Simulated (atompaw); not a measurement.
# A PAW (atompaw) potential for Cu, from input to tests

Do these settings give a usable potential? It is generated, then checked for scattering, ghosts and hardness.

The numbers are computed with atompaw 4.2.0.5 (LDA (PW92), scalar-relativistic, spin-unpolarised reference atom).

### Step 1. The design

Typed settings, in words:

```
element                 : copper (Cu, Z = 29)
type                    : PAW
frozen core             : [Ar]
valence charge          : 11
reference configuration : 3d10 4s0 4p1
partial waves           : 4s (bound, empty): rc 3.00 bohr; 4s channel at 0.2 Ry: rc 3.00 bohr; 4p (bound): rc 3.00 bohr; 4p channel at 4.6 Ry: rc 3.00 bohr; 3d (bound): rc 1.75 bohr; 3d channel at 0.05 Ry: rc 1.75 bohr
local potential         : troulliermartins scheme with l = 3 at 0.5 Ry, radius 2.70 bohr
core correction         : smooth core density matched at 1.70 bohr
augmentation charge     : gaussian compensation charge, radius 2.25 bohr; PAW radius 3.00 bohr; waves and projectors: custom polynom2 7 10 vanderbiltortho
```

### Step 2. The generation run

Input file Cu.input:

```
Cu 29
LDA-PW scalarrelativistic loggrid 1500 logderivrange -3 5 201
4 4 3 0 0 0
4 0 0
4 1 1
0 0 0
c
c
c
v
c
c
v
v
2
3.00 2.25 2.70 1.70
y
0.2
n
y
4.6
n
y
0.05
n
custom polynom2 7 10 vanderbiltortho gaussian
3 0.5 troulliermartins
3.00
3.00
3.00
3.00
1.75
1.75
PWSCFOUT
UPFDX 0.0125d0 UPFXMIN -7.d0 UPFZMESH 29.d0
END
```

Command:

```console
$ atompaw < Cu.input > Cu.log
```

Output in the file Cu (summary file):

```text
 Completed calculations for Cu (AE)

 Exchange-correlation type: LDA, Perdew-Wang correlation

 Radial integration grid is logarithmic 
 r0 =   2.8831811E-04 h =   8.3612251E-03   n =      1500 rmax =   8.0000000E+01

 Scalar relativistic calculation

 AEatom converged in  39 iterations
   nz     =  29.00
   delta  =       2.535913716806E-16

 All Electron Orbital energies:         
  n  l      occupancy      energy
  1  0      2.0000000E+00 -6.4939373E+02
  2  0      2.0000000E+00 -7.8080539E+01
  3  0      2.0000000E+00 -8.5442611E+00
  4  0      0.0000000E+00 -4.6407772E-01
  2  1      6.0000000E+00 -6.7499944E+01
  3  1      6.0000000E+00 -5.4496505E+00
  4  1      1.0000000E+00 -1.3615901E-01
  3  2      1.0000000E+01 -5.4435515E-01

 Total energy
   Total                    :    -3304.21428494578549

 ---
 Completed calculations for Cu (SC)

 Exchange-correlation type: LDA, Perdew-Wang correlation

 Radial integration grid is logarithmic 
 r0 =   2.8831811E-04 h =   8.3612251E-03   n =      1500 rmax =   8.0000000E+01

 Scalar relativistic calculation

 SCatom converged in   3 iterations
   nz     =  29.00
   delta  =       1.248595459571E-17

 Valence Electron Orbital energies:         
  n  l      occupancy      energy
   4  0      0.0000000E+00 -4.6407772E-01
   4  1      1.0000000E+00 -1.3615901E-01
   3  2      1.0000000E+01 -5.4435515E-01

 Total energy
   Total                    :    -3304.21428494528845
   Valence                  :     -207.48519456246126

 PAW parameters: 
       lmax =            2
         rc =    3.0172157082819684     
        irc =         1108
   rc_shape =    2.2516405656465772     
    rc_vloc =    2.7064222424526152     
    rc_core =    1.7086404162736382     
   Vloc: Norm-conserving Troullier-Martins with l= 3;e=   5.0000E-01
   Projector type: improved polynomial pseudization + Vanderbilt ortho.
   Gaussian compensation charge shape with gausstol =   1.0000E-04

 Number of basis functions     6
 No.   n  nodes  l      Energy         Cp coeff         Occ
  1    4    3    0   -0.4640777E+00  0.3466090E+02  0.0000000E+00
  2  999    4    0    0.2000000E+00  0.2858162E+00  0.0000000E+00
  3    4    2    1   -0.1361590E+00  0.6869658E+02  0.1000000E+01
  4  999    3    1    0.4600000E+01  0.6465584E+00  0.0000000E+00
  5    3    0    2   -0.5443552E+00  0.7282423E+02  0.1000000E+02
  6  999    1    2    0.5000000E-01  0.2320213E+03  0.0000000E+00

 Eigenvalues of overlap operator (in the basis of projectors):
    1        2.56362126E-02
    2        5.38112049E-01
    3        4.64264228E+00
    4        1.39218344E+02
    5        4.33001827E+03
    6        3.48655327E+05

 Orbital leakage outside PAW augmentation regions
   orb  is_core?  %out_of_sphere
   1 0    T           0.00
   2 0    T          -0.00
   3 0    T           0.00
   4 0    F          35.43
   2 1    T          -0.00
   3 1    T           0.00
   4 1    F          72.82
   3 2    F           1.71

 Summary of PAW energies
   Total valence energy     :   -207.48519554235281
   Smooth energy            :     19.05601295418061
   One center               :   -226.54120849653341
   Smooth kinetic           :     14.58689556787076
   Vloc energy              :      0.18830987953337
   Smooth exch-corr         :     -3.64244843225262
   One-center xc            :   -126.04440410601799
```

It took 4.7 s on 1 thread of Intel Xeon 6975P-C, shared host.

Partial waves on a coarse radial grid (AE all-electron, PS pseudo):

```
r (bohr)   3d AE   3d PS    4s AE   4s PS
   0.115  0.1398  0.0014   0.1260  0.0314
   0.231  0.4803  0.0109   0.0930  0.0632
   0.346  0.7637  0.0344  -0.1194  0.0950
   0.462  0.9216  0.0752  -0.2513  0.1277
   0.577  0.9729  0.1319  -0.2637  0.1606
   0.692  0.9586  0.2017  -0.1953  0.1942
   0.808  0.9096  0.2796  -0.0853  0.2289
   0.923  0.8460  0.3564   0.0366  0.2639
   1.038  0.7782  0.4240   0.1556  0.2995
   1.154  0.7109  0.4750   0.2644  0.3359
   1.269  0.6479  0.5049   0.3579  0.3721
   1.385  0.5891  0.5151   0.4366  0.4085
   1.500  0.5358  0.5079   0.4998  0.4438
   1.615  0.4873  0.4828   0.5495  0.4779
   1.731  0.4430  0.4430   0.5872  0.5103
   1.846  0.4032  0.4032   0.6139  0.5396
   1.962  0.3670  0.3670   0.6315  0.5656
   2.077  0.3345  0.3345   0.6412  0.5869
   2.192  0.3050  0.3050   0.6442  0.6030
   2.308  0.2781  0.2781   0.6417  0.6133
   2.423  0.2540  0.2540   0.6346  0.6172
   2.538  0.2320  0.2320   0.6239  0.6147
   2.654  0.2120  0.2120   0.6101  0.6063
   2.769  0.1939  0.1939   0.5940  0.5930
   2.885  0.1773  0.1773   0.5760  0.5759
   3.000  0.1623  0.1623   0.5569  0.5569
```

### Step 3. Does it scatter like the atom?

Taken from the files of the generation run. The phase is arctan(r·u′/u) with u = r·R, unwrapped, with energies in Ry. A pole is an energy at which the radial function vanishes at the test radius. The pseudo phase is shifted by a multiple of π to meet the all-electron one at the reference energy. Levels narrower than the energy grid can be missing from the poles. The last column is the largest difference on the grid between −1 and +1 Ry.

| channel | radius (bohr) | reference (Ry) | poles AE | poles PS | window around the reference with phases within 0.05 rad (Ry) | largest difference near zero (rad) |
| --- | --- | --- | --- | --- | --- | --- |
| s | 3.02 | -0.46 | 0.34 | 0.34, 3.07 | below 1.8 | 0.001 |
| p | 3.02 | -0.14 | 1.19 | 1.17 | below 3.2 | 0.003 |
| d | 3.02 | -0.54 | -0.49, 2.78 | -0.49, 2.80 | below 4.5 | 0.001 |

Phases (rad) along the scan:

```
E (Ry)    p AE    p PS    s AE    s PS
 -3.00   1.366   1.366   1.353   1.352
 -2.52   1.345   1.344   1.324   1.324
 -2.04   1.314   1.313   1.280   1.280
 -1.56   1.266   1.265   1.200   1.199
 -1.08   1.181   1.180   0.990   0.989
 -0.60   0.974   0.973  -0.181  -0.181
 -0.12   0.084   0.084  -1.352  -1.352
  0.36  -1.179  -1.181  -1.576  -1.576
  0.84  -1.476  -1.479  -1.684  -1.685
  1.32  -1.597  -1.602  -1.782  -1.788
  1.80  -1.682  -1.689  -1.925  -1.974
  2.28  -1.774  -1.784  -2.276  -2.975
  2.76  -1.921  -1.941  -3.455  -4.506
  3.24  -2.323  -2.377  -4.254  -4.795
  3.72  -3.654  -3.702  -4.479  -5.112
  4.20  -4.318  -4.321  -4.578  -6.522
  4.68  -4.505  -4.505  -4.636  -7.457
```

### Step 4. Plane-wave convergence, by spherical Bessel functions

This step uses the generator's waves and projectors in a separate script. Basis: spherical Bessel functions vanishing at 20 bohr, q² up to the cutoff; potential fixed at the reference.

All-electron valence levels (Ry): 4s -0.4641, 4p -0.1362, 3d -0.5444. The lowest levels of each channel (Ry) by cutoff; the last column sums, over occupied levels, occupation times the distance from the level at 400 Ry. A positive value at high cutoff is not a bound level.

```
cutoff (Ry)     s #1     p #1     d #1    f #1  Σ f·Δε (mRy)
          8  -0.4632  -0.1355   0.0277  0.0885        5721.4
         21  -0.4640  -0.1361  -0.5399  0.0885          44.6
         30  -0.4641  -0.1361  -0.5436  0.0885           7.7
         45  -0.4641  -0.1361  -0.5438  0.0885           5.3
         70  -0.4641  -0.1361  -0.5440  0.0885           3.9
        120  -0.4641  -0.1361  -0.5441  0.0885           2.4
        180  -0.4641  -0.1361  -0.5443  0.0885           0.8
        230  -0.4641  -0.1361  -0.5443  0.0885           0.4
        400  -0.4641  -0.1361  -0.5443  0.0885           0.0
```

The sum stays within 10 mRy from 30 Ry and within 1 mRy from 180 Ry. The sum leaves out empty levels, which can need more. Ghost test: no level below the all-electron spectrum of its channel (s, p, d, f tested).

### Step 5. Results

| quantity | value |
| --- | --- |
| cutoffs for 10 and 1 mRy, occupied levels | 30 Ry and 180 Ry |
| bound ghosts | none found |
| largest phase difference near zero energy, channels read | 0.003 rad |
| lowest eigenvalue of the overlap (Bessel basis) | 0.683 (p) |
| share of valence orbitals outside the PAW sphere | 4s 35 %, 4p 73 %, 3d 2 % |
| UPF file | written |

In words: It counts as soft on the atom, with 30 Ry needed at the looser tolerance. The tighter tolerance needs 180 Ry, and converged work needs a cutoff nearer that. The slowest occupied level is 3d: taken alone it needs 30 Ry to come within 1 mRy, against 8 Ry for 4p. It is free of bound ghosts as far as tested. Near zero energy the phases of the channels with partial waves agree within 0.003 rad. These are tests on the free atom; a crystal test is still owed.
